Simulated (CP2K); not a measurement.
CuF:

```
Cu F
1.0
     2.47101    0.00000    0.00000
     0.00000    2.47101    0.00000
     0.00000    0.00000    3.41650
Cu F
1 1
Cartesian
  0.0000 0.0000 0.0000
  1.2355 1.2355 1.7083
```

The cell was built by a generator and needn't be a form met in nature.

| Quantity | Value |
| --- | --- |
| Program | CP2K 2026.2 |
| Task | relaxation of cell and atoms |
| Functional | PBE |
| Dispersion | D3 |
| Potentials or basis | POTENTIAL_UZH Cu GTH-PBE-q11, F GTH-PBE-q7; DZVP-MOLOPT-PBE-GTH basis |
| Density cutoff | 10204 eV |
| k mesh | 8 × 8 × 6 |
| Occupations | fermi-dirac, width 0.05 eV |
| Spin | no spin polarisation |

At the start: pressure 2.3 GPa; volume 10.43 Å³/atom.

Where does the relaxation end?

Over 16 steps the energy falls by 91.6 meV/atom and the volume is 10.63 Å³/atom (+1.9 %); space group Pm-3m (No. 221, to 0.05 Å).

The path:
```tsv
step	energy change (eV)	largest force (eV/Å)	volume (Å³)
1	0.0000	0.0000	20.86
2	-0.0073	0.0000	20.92
3	-0.1031	0.0000	22.16
4	-0.1153	0.0000	22.51
5	-0.1220	0.0000	22.72
6	-0.1293	0.0000	22.83
7	-0.1442	0.0000	22.77
8	-0.1693	0.0000	22.31
9	-0.1780	0.0000	21.42
10	-0.1842	0.0000	21.74
11	-0.1863	0.0000	21.55
12	-0.1829	0.0000	21.28
13	-0.1831	0.0000	21.25
14	-0.1832	0.0000	21.25
15	-0.1832	0.0000	21.26
16	-0.1832	0.0000	21.26
```

Final structure:
```
CELL_PARAMETERS angstrom
2.77177 0.00000 0.00000
0.00000 2.77177 0.00000
0.00000 0.00000 2.76687
ATOMIC_POSITIONS crystal
Cu 0.00000 0.00000 0.00000
F 0.50000 0.50000 0.50000
```

Caveat: the basis of atomic orbitals isn't converged, which shifts pressures, moduli and gaps; the run has no spin polarisation; pairwise dispersion overbinds metals, which lowers pressure and volume.

Timing: the PBE+D3 cell relaxation behind this (2 atoms in its input) needed 11 min of wall time on one thread of Intel Xeon Platinum 8375C (Ice Lake). Command: `OMP_NUM_THREADS=1 cp2k.psmp -i cuf_vcrelax.inp -o cuf_vcrelax.out`. The host was shared, so the time is rough.
